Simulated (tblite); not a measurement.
# CH6BNSi (SMILES [H]/N=C\[SiH2]B) at GFN1-xTB

We compute a geometry optimisation of CH6BNSi. 

The results are computed with tblite 0.8.0.

29 further runs of the same task are left out: 29 set aside as unsound or not needed.

## 1. The system as given

CH6BNSi: 10 atoms, total charge 0, spin state singlet. As SMILES, `[H]/N=C\[SiH2]B`. The shape is that of a GFN2-xTB optimisation. This is one conformer, not always the lowest. The run starts from this shape.

Bond lengths: B1–Si2 1.942 Å, Si2–C3 1.927 Å, C3–N4 1.254 Å, B1–H5 1.170 Å, B1–H6 1.171 Å, Si2–H7 1.473 Å, Si2–H8 1.476 Å, C3–H9 1.089 Å, N4–H10 1.020 Å. Some angles: B1–Si2–C3 104.9°, Si2–C3–N4 128.7°, B1–Si2–H7 119.3°, B1–Si2–H8 118.7°, C3–Si2–H7 102.8°, C3–Si2–H8 103.8°, Si2–B1–H5 121.4°, Si2–B1–H6 121.7°, Si2–C3–H9 116.8°, N4–C3–H9 114.4°.

## 2. A structure relaxation at GFN1-xTB

Input file input.xyz:

```xyz
10

B     -1.201750     1.197600    -0.729500
Si    -0.497420    -0.580910    -0.392130
C      1.264630    -0.287490     0.329370
N      1.643940    -0.349720     1.523510
H     -0.960650     1.770140    -1.721500
H     -1.823730     1.776640     0.076000
H     -0.238290    -1.480330    -1.529020
H     -1.157810    -1.424500     0.622630
H      2.048640    -0.023590    -0.379620
H      0.922430    -0.597830     2.200260
```

Input file job.py:

```python
import json
import numpy as np
from tblite.interface import Calculator
from tblite.interface import symbols_to_numbers
from scipy.optimize import minimize

symbols = list(map(str, np.loadtxt("input.xyz", skiprows=2, usecols=0, dtype=str, ndmin=1)))
numbers = np.array(symbols_to_numbers(symbols))
positions = np.loadtxt("input.xyz", skiprows=2, usecols=(1, 2, 3), ndmin=2) / 0.5291772

calculator = Calculator("GFN1-xTB", numbers, positions, charge=0, uhf=0)
calculator.set("verbosity", 0)
calculator.set("accuracy", 0.01)
last, frames, energies, grads = [None], [], [], []

def fun(x):
    calculator.update(x.reshape(-1, 3))
    last[0] = calculator.singlepoint(last[0])
    return float(last[0].get('energy')), last[0].get('gradient').ravel()

def show(x):
    e, g = fun(x)
    frames.append(x.reshape(-1, 3).tolist())
    energies.append(e)
    grads.append(g.reshape(-1, 3).tolist())
    print(f"{len(energies) - 1:4d} {e:16.9f} {np.abs(g).max():12.3e} {np.linalg.norm(g):12.3e}")

print("step      energy/Eh       max grad     grad norm")
show(positions.ravel())
opt = minimize(fun, positions.ravel(), jac=True, method="BFGS", callback=show, options={"gtol": 3e-05, "maxiter": 500})
print("converged:", opt.success, "-", opt.message)
fun(opt.x)
sp = last[0]
final = opt.x.reshape(-1, 3)
print("final geometry (angstrom)")
for s, p in zip(symbols, final * 0.529177210903):
    print(f"{s:<2} {p[0]:12.6f} {p[1]:12.6f} {p[2]:12.6f}")
print(f"Energy: {sp.get('energy') * 2625.4996:.8f} kJ/mol")
eps = np.atleast_2d(sp.get("orbital-energies")) * 27.211386
occ = np.atleast_2d(sp.get("orbital-occupations"))
filled = occ.sum(axis=0) if eps.shape[0] == 1 else occ[0]
homo = np.nonzero(filled > 0.5)[0].max()
print("  MO   occupation   energy/eV")
for i in range(max(0, homo - 4), min(eps.shape[1], homo + 5)):
    print(f"{i + 1:4d} {filled[i]:10.4f} {eps[0, i]:12.4f}")
mu = sp.get("dipole") * 2.541746
print(f"dipole: {np.linalg.norm(mu):.4f} D, components " + " ".join(f"{c:.4f}" for c in mu))
q = sp.get("charges")
print("Charges:", " ".join(f"{s}{i + 1}={c:+.4f}" for i, (s, c) in enumerate(zip(symbols, q))))
out = {k: np.asarray(sp.get(k)).tolist() for k in ("energy", "gradient", "charges", "dipole", "orbital-energies", "orbital-occupations")}
out.update(symbols=symbols, positions=(positions * 0.529177210903).tolist(), final=final.tolist(), frames=frames, step_energies=energies, grads=grads, success=bool(opt.success))
json.dump(out, open("results.json", "w"))
```

On the command line:

```
$ python job.py
```

What it wrote:

```text
step      energy/Eh       max grad     grad norm
   0    -11.699300077    2.705e-02    5.325e-02
   1    -11.700811457    1.299e-02    2.872e-02
   2    -11.701561328    7.700e-03    1.794e-02
   3    -11.702029691    5.716e-03    9.993e-03
   4    -11.702145416    3.666e-03    8.313e-03
   5    -11.702274901    3.021e-03    7.126e-03
   6    -11.702353433    2.641e-03    6.248e-03
   7    -11.702412300    2.323e-03    4.573e-03
   8    -11.702438969    1.442e-03    3.373e-03
   9    -11.702456576    1.304e-03    2.973e-03
  10    -11.702472089    1.260e-03    2.916e-03
  11    -11.702486218    1.294e-03    2.807e-03
  12    -11.702499461    1.537e-03    2.784e-03
  13    -11.702514634    1.409e-03    3.055e-03
  14    -11.702533398    1.495e-03    3.426e-03
  15    -11.702554365    2.016e-03    3.501e-03
[... 71 lines of this table left out ...]
  87    -11.702781824    1.101e-04    2.180e-04
  88    -11.702782013    1.547e-04    2.795e-04
  89    -11.702782341    2.041e-04    3.552e-04
  90    -11.702782856    2.474e-04    4.262e-04
  91    -11.702783373    2.391e-04    4.100e-04
  92    -11.702783635    1.687e-04    2.832e-04
  93    -11.702783795    3.965e-05    6.672e-05
  94    -11.702783810    3.572e-06    8.281e-06
converged: True - Optimization terminated successfully.
final geometry (angstrom)
B     -1.224992     1.161602    -0.767957
Si    -0.463142    -0.595847    -0.322919
C      1.292441    -0.239127     0.307007
N      1.659587    -0.447250     1.515232
H     -0.896445     1.781571    -1.742617
H     -1.915125     1.818769    -0.040562
H     -0.326701    -1.487895    -1.467171
H     -1.121852    -1.343565     0.741601
H      2.081572     0.147055    -0.351447
H      0.914646    -0.795301     2.128834
Energy: -30725.65421088 kJ/mol
  MO   occupation   energy/eV
   7     2.0000     -13.2434
   8     2.0000     -13.1034
   9     2.0000     -12.7279
  10     2.0000     -11.9649
  11     2.0000     -11.0661
  12     0.0000      -9.1536
  13     0.0000      -7.8714
  14     0.0000      -4.9761
  15     0.0000      -4.6848
dipole: 1.7408 D, components -1.6533 0.2053 -0.5049
Charges: B1=+0.1434 Si2=+0.1434 C3=+0.0895 N4=-0.3501 H5=-0.0592 H6=-0.0587 H7=-0.0664 H8=-0.0714 H9=+0.0308 H10=+0.1987
```

Wall time 4.8 s (1 thread of Intel Xeon at 2.50GHz (Skylake/Cascade Lake), shared host); peak memory 0.084 GiB.

Steps, from the record of the run:

| step | energy from the first frame kept (eV) | largest force (eV/Å) |
| --- | --- | --- |
| 0 | 0.0000 | 1.6040 |
| 4 | -0.0774 | 0.2028 |
| 8 | -0.0854 | 0.0909 |
| 12 | -0.0871 | 0.0876 |
| 16 | -0.0891 | 0.1044 |
| 20 | -0.0908 | 0.0699 |
| 24 | -0.0920 | 0.0551 |
| 28 | -0.0926 | 0.0588 |
| 32 | -0.0928 | 0.0178 |
| 36 | -0.0929 | 0.0174 |
| 40 | -0.0929 | 0.0353 |
| 44 | -0.0931 | 0.0224 |
| 48 | -0.0933 | 0.0217 |
| 52 | -0.0936 | 0.0394 |
| 56 | -0.0940 | 0.0376 |
| 60 | -0.0943 | 0.0152 |
| 64 | -0.0944 | 0.0148 |
| 68 | -0.0945 | 0.0186 |
| 72 | -0.0946 | 0.0121 |
| 76 | -0.0947 | 0.0100 |
| 80 | -0.0947 | 0.0055 |
| 84 | -0.0947 | 0.0030 |
| 88 | -0.0947 | 0.0081 |
| 92 | -0.0948 | 0.0087 |
| 94 | -0.0948 | 0.0002 |

After the run. Bond lengths: B1–Si2 1.966 Å, Si2–C3 1.899 Å, C3–N4 1.280 Å, B1–H5 1.201 Å, B1–H6 1.199 Å, Si2–H7 1.457 Å, Si2–H8 1.458 Å, C3–H9 1.098 Å, N4–H10 1.026 Å. Some angles: B1–Si2–C3 105.4°, Si2–C3–N4 123.2°, B1–Si2–H7 113.9°, B1–Si2–H8 116.6°, C3–Si2–H7 106.8°, C3–Si2–H8 105.8°, Si2–B1–H5 122.6°, Si2–B1–H6 125.1°, Si2–C3–H9 122.1°, N4–C3–H9 114.7°.

## 3. Outcome

At GFN1-xTB:

| quantity | value |
| --- | --- |
| total energy at the end | -11.70278 Eh |
| dipole moment | 1.74 D |
| HOMO energy | -11.07 eV |
| LUMO energy | -9.15 eV |
| HOMO–LUMO gap | 1.91 eV |

In words: At the final geometry: Bond lengths: B1–Si2 1.966 Å, Si2–C3 1.899 Å, C3–N4 1.280 Å, B1–H5 1.201 Å, B1–H6 1.199 Å, Si2–H7 1.457 Å, Si2–H8 1.458 Å, C3–H9 1.098 Å, N4–H10 1.026 Å. Some angles: B1–Si2–C3 105.4°, Si2–C3–N4 123.2°, B1–Si2–H7 113.9°, B1–Si2–H8 116.6°, C3–Si2–H7 106.8°, C3–Si2–H8 105.8°, Si2–B1–H5 122.6°, Si2–B1–H6 125.1°, Si2–C3–H9 122.1°, N4–C3–H9 114.7°. The optimisation took 94 steps and changed the energy by -0.095 eV.
